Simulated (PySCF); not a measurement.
# MP2/cc-pVDZ run of CHBrO (formyl bromide)

What is the vertical ionisation energy of CHBrO (formyl bromide) at MP2/cc-pVDZ? 

The results are computed with PySCF 2.14.0.

### Step 1. The system as given

CHBrO: 4 atoms, total charge 0, spin state singlet. As SMILES, `O=CBr`. Geometry: relaxed at GFN2-xTB.

Bond lengths: O1–C2 1.175 Å, C2–Br3 1.930 Å, C2–H4 1.094 Å. Angles: O1–C2–Br3 122.5°, O1–C2–H4 127.6°, Br3–C2–H4 109.9°.

### Step 2. The energy at MP2/cc-pVDZ

File run.py:

```python
from pyscf import gto, mp

mol = gto.Mole()
mol.atom = '''
O     -0.488950     1.221350     0.123860
C     -0.180150     0.109210    -0.097060
Br     1.335300    -0.733850     0.749950
H     -0.666200    -0.596700    -0.776740
'''
mol.verbose = 3
mol.basis = 'cc-pvdz'
mol.charge = 0
mol.spin = 0
mol.max_memory = 1860
mol.build()

mf = mol.RHF()
mf.conv_tol = 1e-10
mf.kernel()
if not mf.converged:
    mf = mf.newton().run(mf.mo_coeff, mf.mo_occ)

pt = mp.MP2(mf, frozen=11).run()
e_final = pt.e_tot
print('E(%s) = %.9f' % ('MP2', e_final))
```

Command:

```sh
$ OMP_NUM_THREADS=1 python run.py
```

Standard output:

```text
converged SCF energy = -2685.69291255832
E(RMP2) = -2686.13636995543  E_corr = -0.443457397113293
E(SCS-RMP2) = -2686.11922026203  E_corr = -0.426307703707796
E(MP2) = -2686.136369955
```

Run time: 1.1 s. Hardware: 1 thread of Arm Neoverse V2, shared host; peak memory 0.14 GiB.

### Step 3. The doublet cation, same level

File start.xyz:

```xyz
4
CHBrO
O     -0.488950     1.221350     0.123860
C     -0.180150     0.109210    -0.097060
Br     1.335300    -0.733850     0.749950
H     -0.666200    -0.596700    -0.776740
```

File run.py:

```python
from pyscf import gto, mp

system = gto.M(
    atom='start.xyz',
    charge=1,
    basis='cc-pvdz',
    spin=1,
    verbose=3,
    max_memory=1860,
)

mf = system.UHF()
mf.conv_tol = 1e-10
mf.kernel()
if not mf.converged:
    mf = mf.newton().run(mf.mo_coeff, mf.mo_occ)

pt = mp.MP2(mf, frozen=11).run()
energy = pt.e_tot
print('E(%s) = %.9f' % ('MP2', energy))
```

Command:

```sh
$ OMP_NUM_THREADS=1 python run.py
```

Standard output:

```text
converged SCF energy = -2685.3250650453  <S^2> = 0.80775323  2S+1 = 2.0569426
E(UMP2) = -2685.71655848289  E_corr = -0.391493437589092
E(SCS-UMP2) = -2685.70254828579  E_corr = -0.377483240492519
E(MP2) = -2685.716558483
```

Run time: 1.4 s. Hardware: 1 thread of Arm Neoverse V2, shared host; peak memory 0.14 GiB.

### Step 4. Outcome

At MP2/cc-pVDZ, 11 core orbitals frozen:

| quantity | value |
| --- | --- |
| singlet CHBrO: total energy | -2686.13637 Eh |
| singlet CHBrO: dipole moment (Hartree–Fock density) | 2.14 D |
| singlet CHBrO: HOMO energy (Hartree–Fock orbitals) | -11.78 eV |
| singlet CHBrO: LUMO energy (Hartree–Fock orbitals) | 3.08 eV |
| singlet CHBrO: HOMO–LUMO gap (Hartree–Fock orbitals) | 14.86 eV |
| singlet CHBrO: correlation energy (11 core orbitals frozen) | -443.5 mEh |
| doublet cation: total energy | -2685.71656 Eh |
| doublet cation: HOMO energy (Hartree–Fock orbitals) (highest over α and β) | -18.58 eV |
| doublet cation: LUMO energy (Hartree–Fock orbitals) (lowest over α and β) | -7.90 eV |
| doublet cation: correlation energy (11 core orbitals frozen) | -391.5 mEh |
| doublet cation: ⟨S²⟩ of the reference determinant | 0.808 |
| vertical ionisation energy (to the doublet cation) | 11.424 eV |

The vertical ionisation energy comes to 11.42 eV (1102 kJ/mol). Mulliken charges (doublet cation) of the mean-field density run from +0.20 on O1 to +0.32 on Br3.
